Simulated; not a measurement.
Predict the output of the script below (unnamed code's Python interface).

Script `ch6o3sn_ip.py`:
```python
"""Vertical ionisation energy and electron affinity of CH6O3Sn."""

import dft as az
from ase import Atoms


def total_energy(molecule, charge=0, unpaired=0):
    calc = molecule.calculation().basis(gaussian="def2-SVPD").correlation("MP2")
    if charge:
        calc = calc.charge(charge)
    if unpaired:
        calc = calc.spin("collinear", total=unpaired)
    report = calc.run(threads=1).report
    if report["published_state_doubts"]:
        print("  doubts:", report["published_state_doubts"])
    return report["free_energy_ev"]

atoms = Atoms(["C", "Sn", "O", "O", "O", "H", "H", "H", "H", "H", "H"], positions=[
    (-1.292, 0.6227, 0.1394),
    (0.5608, -0.2983, -0.0606),
    (0.8891, -1.3681, 1.5518),
    (2.0519, 1.0869, -0.2744),
    (0.5519, -1.4878, -1.6643),
    (-1.3341, 1.3436, 1.0178),
    (-1.5117, 1.2753, -0.7766),
    (-2.094, -0.0836, 0.2344),
    (0.8157, -0.7131, 2.3557),
    (1.6767, 1.6291, -1.0117),
    (-0.249, -2.0637, -1.4909),
])
molecule = az.Crystal.molecule_from_ase(atoms)

# delta-SCF style differences, no relaxation
parent = total_energy(molecule, 0, 0)
cation = total_energy(molecule, 1, 1)
print(f"E(N)   = {parent:.5f} eV")
print(f"E(N-1) = {cation:.5f} eV  (1 unpaired)")
print(f"vertical ionisation energy {cation - parent:.3f} eV")
anion = total_energy(molecule, -1, 1)
print(f"E(N+1) = {anion:.5f} eV  (1 unpaired)")
print(f"vertical electron affinity {parent - anion:.3f} eV" + ("" if anion < parent else " (unbound in this basis)"))
print(f"fundamental gap IP - EA = {cation + anion - 2 * parent:.3f} eV")
```

Running `python ch6o3sn_ip.py` prints:
```text
E(N)   = -13062.10603 eV
E(N-1) = -13050.65710 eV  (1 unpaired)
vertical ionisation energy 11.449 eV
E(N+1) = -13061.84959 eV  (1 unpaired)
vertical electron affinity -0.256 eV (unbound in this basis)
fundamental gap IP - EA = 11.705 eV
```

At this unrelaxed geometry removing an electron costs 11.45 eV and an added one is unbound in this basis (by 0.26 eV).

Reading the output:
- Total energies depend on the basis set; only differences at equal settings carry meaning.
- The geometry is a force-field or estimated start, not a minimum of this method, and the basis set is short of its limit. All parts are taken at fixed geometry, without zero-point energy. At an unrelaxed start these energies can be a whole eV from those at the minimum, and a small affinity can change sign.
- def2 sets replace the cores of elements past krypton by effective core potentials.
- A negative electron affinity means that the anion is unbound here; its size hangs on the basis and tends to about zero as the basis grows, and so does its part in any gap built on it.
- Hardware and time: 2.3 min on 1 thread of Arm Neoverse V2 (shared host), peak memory 0.65 GiB.
